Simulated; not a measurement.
**A two-dimensional sheet of SnTeSe of the 1T type: thickness against lattice constant**

A grid of calculations on a two-dimensional sheet of SnTeSe of the 1T type (3 atoms in the cell), to see where the energy is lowest and how it rises around there.

Program: an electronic-structure code. Level of theory: DFT PBE+D3(BJ), scalar-relativistic, plane waves, PAW. These are calculated values, not measurements.

15 further runs of the same task are left out: 15 set aside as unsound or not needed.

## (1) The system as given

The structure is trigonal, space group P3m1 (No. 156). Conventional cell: a = 3.935 Å, b = 3.935 Å, c = 32.000 Å, α = 90.00°, β = 90.00°, γ = 120.00°. Around Sn (site symmetry 3m) lie 3 Se at 2.76 Å and 3 Te at 2.93 Å. Se (site symmetry 3m) has 3 Sn at 2.76 Å as nearest neighbours. Te (site symmetry 3m) has 3 Sn at 2.93 Å as nearest neighbours.

As a file:

```
CELL_PARAMETERS angstrom
3.93462 0.00000 0.00000
-1.96731 3.40748 0.00000
0.00000 0.00000 32.00000
ATOMIC_POSITIONS crystal
Sn 0.00000 0.00000 0.50304
Se 0.33333 0.66667 0.55197
Te 0.66667 0.33333 0.44499
```

This sheet was relaxed beforehand with the same method; its gap on the mesh is none (metal).

## (2) The grid

Atoms count from 1 in the order of the input.

The lattice constant and the thickness of a sheet are varied, nothing relaxed.

- lattice constant a of the sheet (both vectors scaled alike): 7 values from 3.777 to 4.092 Å
- thickness: height of Se2 above Te3, all heights scaled alike: 7 values from 3.245 to 3.601 Å

Nothing else is relaxed. Points are written as (first, second).

Below, 8 of the grid's runs; all are launched alike.

## (3) Point (3.882 Å, 3.245 Å)

The sheet is isolated along c: the input cuts the Coulomb interaction between periodic copies.

input.yaml

```yaml
crystal:
  lattice:
    - [3.882, 0.0, 0.0]
    - [-1.941, 3.3619106175, 0.0]
    - [0.0, 0.0, 32.0]
  atoms:
    - { symbol: Sn, position: [0.0, 0.0, 0.5028021147] }
    - { symbol: Se, position: [0.3333333333, 0.6666666667, 0.5491833537] }
    - { symbol: Te, position: [0.6666666667, 0.3333333333, 0.4477771037] }
  periodic: [true, true, false]
basis:
  ecutwfc: 420
kpoints:
  mp_grid: { grid: [12, 12, 1] }
hamiltonian:
  xc: pbe
  dispersion: d3bj
scf:
  occupations: { method: gaussian, width: 0.1 }
output:
  forces: true
  stress: true
  eigenvalues: true
  write_density: true
  write_potential: true
  elf: true
  volumetric_format: npy
```

Command:

```bash
$ dft run input.yaml --threads 1 --pin off --max-ram 3072MiB --backend cpu --events-out ev --progress --plain --runs-dir out
```

The log of the run, shortened:

```text
Warning: RAYON_NUM_THREADS=1 ignored (pool sized by the plan → 1); use --threads N
[...]
Pseudopotentials: kind: paw
Pseudopotential: Sn, paw, valence charge 14, recommended cutoff 420 eV (normal), Sn.paw
Pseudopotential: Se, paw, valence charge 16, recommended cutoff 420 eV (normal), Se.paw
Pseudopotential: Te, paw, valence charge 16, recommended cutoff 420 eV (normal), Te.paw
Functional definition: PBE
[...]
Crystal: 3 atoms, lattice volume = 417.630 Å³
Basis set: ecut = 420 eV, 8255 PW (Γ), exchange–correlation on 54×54×432 points (8 copies of the dense FFT grid, shifted against one another)
Bands: 28, of which v1, the nominal top of the filled ones, is band 23 counted from 1 (22 counted from 0)
Symmetry: 6 space group operations
Space group: P3m1 (ITA 156), of the structure as read, at distance tolerance 7.5e-5 Å
k-points: 19 of 144 (time reversal used)
[...]
SCF iter   1: F=—  HF=-18474.481424 eV  |F-HF|=—  |Δ(HF+E_count)|=         —  Δρ=1.48e-3  dr2=9.43e-2  ethr=1.77e-3  ⟨swp⟩=16.3  Hψ=4015  notcnv=0
[...]
SCF iter   7: F=-18474.474522 eV  HF=-18474.474522 eV  |F-HF|=8.28e-8  |Δ(HF+E_count)|=   3.50e-7  Δρ=2.20e-6  dr2=1.70e-8  ethr=2.17e-10  ⟨swp⟩=25.3  Hψ=5352  notcnv=0
[...]
WARN: The output density's exchange-correlation potential varies sharply where the density is thin. Do not read a vacuum level from v_tot or v_xc, or from such a field of the output density. On a cell that repeats whose density bears no net charge and no dipole along the vacuum's axis use [...]
SCF converged after 7 iterations
Free energy (F): -18474.474522 eV
[...]
E sigma→0 (E₀):  -18474.471599 eV
Entropy (-TS):   -0.005845 eV (-1.948 meV/atom)
Fermi energy:    -5.098720 eV
[...]
--- Forces (eV/Å), atoms counted from 1 ---
  atom   1  Sn    -0.00000000     0.00000000    -0.06639581
  atom   2  Se     0.00000000     0.00000000     0.98609673
  atom   3  Te    -0.00000000     0.00000000    -0.91971331
[...]
--- 2D stress c σ (N/m, compression-positive) ---
        2.849536      -0.000000       0.000000
        0.000000       2.849536       0.000000
        0.000000       0.000000       0.000000
  P = ½ c Tr σ = 2.8495 N/m
--- Band table (eV; the first three rows and the last of 19) ---
[...]
  ° read free of the cell's end (the report's vacuum.weakly_bound_levels)
```

Run time: 19 s. Hardware: 1 thread of Intel Xeon Platinum 8488C (Sapphire Rapids), shared host; peak memory 0.68 GiB.

This gives work function 5.26 eV (top face), 4.94 eV (bottom face).

Density in a lattice plane of the grid's cell (edges 3.88 and 32.00 Å, at 0.000 of the third edge), which holds Sn.

Ten even steps from ' ' (0.00 e/Å³) to '@' (16.11 e/Å³):
```
            
            
            
            
            
            
            
            
            
@@..      ..
            
            
            
            
            
            
            
            
            
            
```
Columns run along the first of these edges and rows up along the second, over one cell in 6 and 20 even steps from the bottom left corner. Atoms in the plane (fractional): Sn at (0.00, 0.50).

ELF in the same plane.

Values, 12 rows by 6 columns:
```
0.00 0.00 0.00 0.00 0.00 0.00
0.00 0.00 0.00 0.00 0.00 0.00
0.00 0.00 0.00 0.00 0.00 0.00
0.00 0.00 0.00 0.00 0.00 0.00
0.01 0.06 0.42 0.63 0.42 0.06
0.00 0.17 0.25 0.12 0.25 0.17
0.02 0.12 0.58 0.73 0.58 0.12
0.00 0.00 0.00 0.00 0.00 0.00
0.00 0.00 0.00 0.00 0.00 0.00
0.00 0.00 0.00 0.00 0.00 0.00
0.00 0.00 0.00 0.00 0.00 0.00
0.00 0.00 0.00 0.00 0.00 0.00
```
Columns run along the first of these edges and rows up along the second, over one cell in 6 and 12 even steps from the bottom left corner. Atoms in the plane (fractional): Sn at (0.00, 0.50).

Both are smooth fields of the valence electrons: close to the nuclei they are not physical.

The highest ELF values outside the cores: 0.88 beside Se, off the lines to its neighbours, 0.8 Å from Se; 0.82 beside Te, off the lines to its neighbours, 1.5 Å from Te; 0.80 on the Se–Sn line, 0.9 Å from Se.

## (4) Grid point (3.882 Å, 3.601 Å)

input.yaml

```yaml
crystal:
  lattice:
    - [3.882, 0.0, 0.0]
    - [-1.941, 3.3619106175, 0.0]
    - [0.0, 0.0, 32.0]
  atoms:
    - { symbol: Sn, position: [0.0, 0.0, 0.5032762569] }
    - { symbol: Se, position: [0.3333333333, 0.6666666667, 0.5547458537] }
    - { symbol: Te, position: [0.6666666667, 0.3333333333, 0.4422146037] }
  periodic: [true, true, false]
basis:
  ecutwfc: 420
kpoints:
  mp_grid: { grid: [12, 12, 1] }
hamiltonian:
  xc: pbe
  dispersion: d3bj
scf:
  occupations: { method: gaussian, width: 0.1 }
output:
  forces: true
  stress: true
  eigenvalues: true
```

Command:

```bash
$ dft run input.yaml --threads 1 --pin off --max-ram 3072MiB --backend cpu --events-out ev --progress --plain --runs-dir out
```

The log of the run, shortened:

```text
[...]
SCF converged after 7 iterations
Free energy (F): -18474.540319 eV
[...]
E sigma→0 (E₀):  -18474.536029 eV
Entropy (-TS):   -0.008579 eV (-2.860 meV/atom)
Fermi energy:    -4.965946 eV
[...]
--- Forces (eV/Å), atoms counted from 1 ---
  atom   1  Sn     0.00000000     0.00000000     0.19467392
  atom   2  Se    -0.00000000     0.00000000    -0.58460933
  atom   3  Te     0.00000000     0.00000000     0.38994526
[...]
--- 2D stress c σ (N/m, compression-positive) ---
        0.049374       0.000000       0.000000
       -0.000000       0.049374       0.000000
        0.000000       0.000000       0.000000
  P = ½ c Tr σ = 0.0494 N/m
--- Band table (eV; the first three rows and the last of 19) ---
[...]
  ° read free of the cell's end (the report's vacuum.weakly_bound_levels)
```

Wall time 14 s (1 thread of Intel Xeon Platinum 8488C (Sapphire Rapids), shared host); peak memory 0.66 GiB.

This gives work function 5.18 eV (top face), 4.76 eV (bottom face).

## (5) Grid point (3.987 Å, 3.483 Å)

input.yaml

```yaml
crystal:
  lattice:
    - [3.987, 0.0, 0.0]
    - [-1.9935, 3.4528432849, 0.0]
    - [0.0, 0.0, 32.0]
  atoms:
    - { symbol: Sn, position: [0.0, 0.0, 0.5031190974] }
    - { symbol: Se, position: [0.3333333333, 0.6666666667, 0.5529021037] }
    - { symbol: Te, position: [0.6666666667, 0.3333333333, 0.4440583537] }
  periodic: [true, true, false]
basis:
  ecutwfc: 420
kpoints:
  mp_grid: { grid: [12, 12, 1] }
hamiltonian:
  xc: pbe
  dispersion: d3bj
scf:
  occupations: { method: gaussian, width: 0.1 }
output:
  forces: true
  stress: true
  eigenvalues: true
```

Command:

```bash
$ dft run input.yaml --threads 1 --pin off --max-ram 3072MiB --backend cpu --events-out ev --progress --plain --runs-dir out
```

The log of the run, shortened:

```text
[...]
SCF converged after 7 iterations
Free energy (F): -18474.558502 eV
[...]
E sigma→0 (E₀):  -18474.555787 eV
Entropy (-TS):   -0.005431 eV (-1.810 meV/atom)
Fermi energy:    -5.178957 eV
[...]
--- Forces (eV/Å), atoms counted from 1 ---
  atom   1  Sn    -0.00000000     0.00000000     0.00809352
  atom   2  Se    -0.00000000     0.00000000    -0.35283735
  atom   3  Te     0.00000000     0.00000000     0.34473723
[...]
--- 2D stress c σ (N/m, compression-positive) ---
       -1.390237       0.000000       0.000000
        0.000000      -1.390237       0.000000
        0.000000       0.000000       0.000000
  P = ½ c Tr σ = -1.3902 N/m
--- Band table (eV; the first three rows and the last of 19) ---
[...]
  ° read free of the cell's end (the report's vacuum.weakly_bound_levels)
```

Run time: 14 s. Hardware: 1 thread of Intel Xeon Platinum 8488C (Sapphire Rapids), shared host; peak memory 0.68 GiB.

Read from this run: work function 5.37 eV (top face), 4.99 eV (bottom face).

## (6) The run at (3.987 Å, 3.601 Å)

input.yaml

```yaml
crystal:
  lattice:
    - [3.987, 0.0, 0.0]
    - [-1.9935, 3.4528432849, 0.0]
    - [0.0, 0.0, 32.0]
  atoms:
    - { symbol: Sn, position: [0.0, 0.0, 0.5032762569] }
    - { symbol: Se, position: [0.3333333333, 0.6666666667, 0.5547458537] }
    - { symbol: Te, position: [0.6666666667, 0.3333333333, 0.4422146037] }
  periodic: [true, true, false]
basis:
  ecutwfc: 420
kpoints:
  mp_grid: { grid: [12, 12, 1] }
hamiltonian:
  xc: pbe
  dispersion: d3bj
scf:
  occupations: { method: gaussian, width: 0.1 }
output:
  forces: true
  stress: true
  eigenvalues: true
```

Command:

```bash
$ dft run input.yaml --threads 1 --pin off --max-ram 3072MiB --backend cpu --events-out ev --progress --plain --runs-dir out
```

The log of the run, shortened:

```text
[...]
SCF converged after 7 iterations
Free energy (F): -18474.495588 eV
[...]
E sigma→0 (E₀):  -18474.491764 eV
Entropy (-TS):   -0.007648 eV (-2.549 meV/atom)
Fermi energy:    -5.153643 eV
[...]
--- Forces (eV/Å), atoms counted from 1 ---
  atom   1  Sn     0.00000000     0.00000000     0.11860401
  atom   2  Se    -0.00000000     0.00000000    -0.76994525
  atom   3  Te     0.00000000     0.00000000     0.65134884
[...]
--- 2D stress c σ (N/m, compression-positive) ---
       -1.950185       0.000000       0.000000
        0.000000      -1.950185       0.000000
        0.000000       0.000000       0.000000
  P = ½ c Tr σ = -1.9502 N/m
--- Band table (eV; the first three rows and the last of 19) ---
[...]
  ° read free of the cell's end (the report's vacuum.weakly_bound_levels)
```

It took 14 s on 1 thread of Intel Xeon Platinum 8488C (Sapphire Rapids), shared host; peak memory 0.68 GiB.

From the log: work function 5.36 eV (top face), 4.95 eV (bottom face).

[end of part 1 of 2]
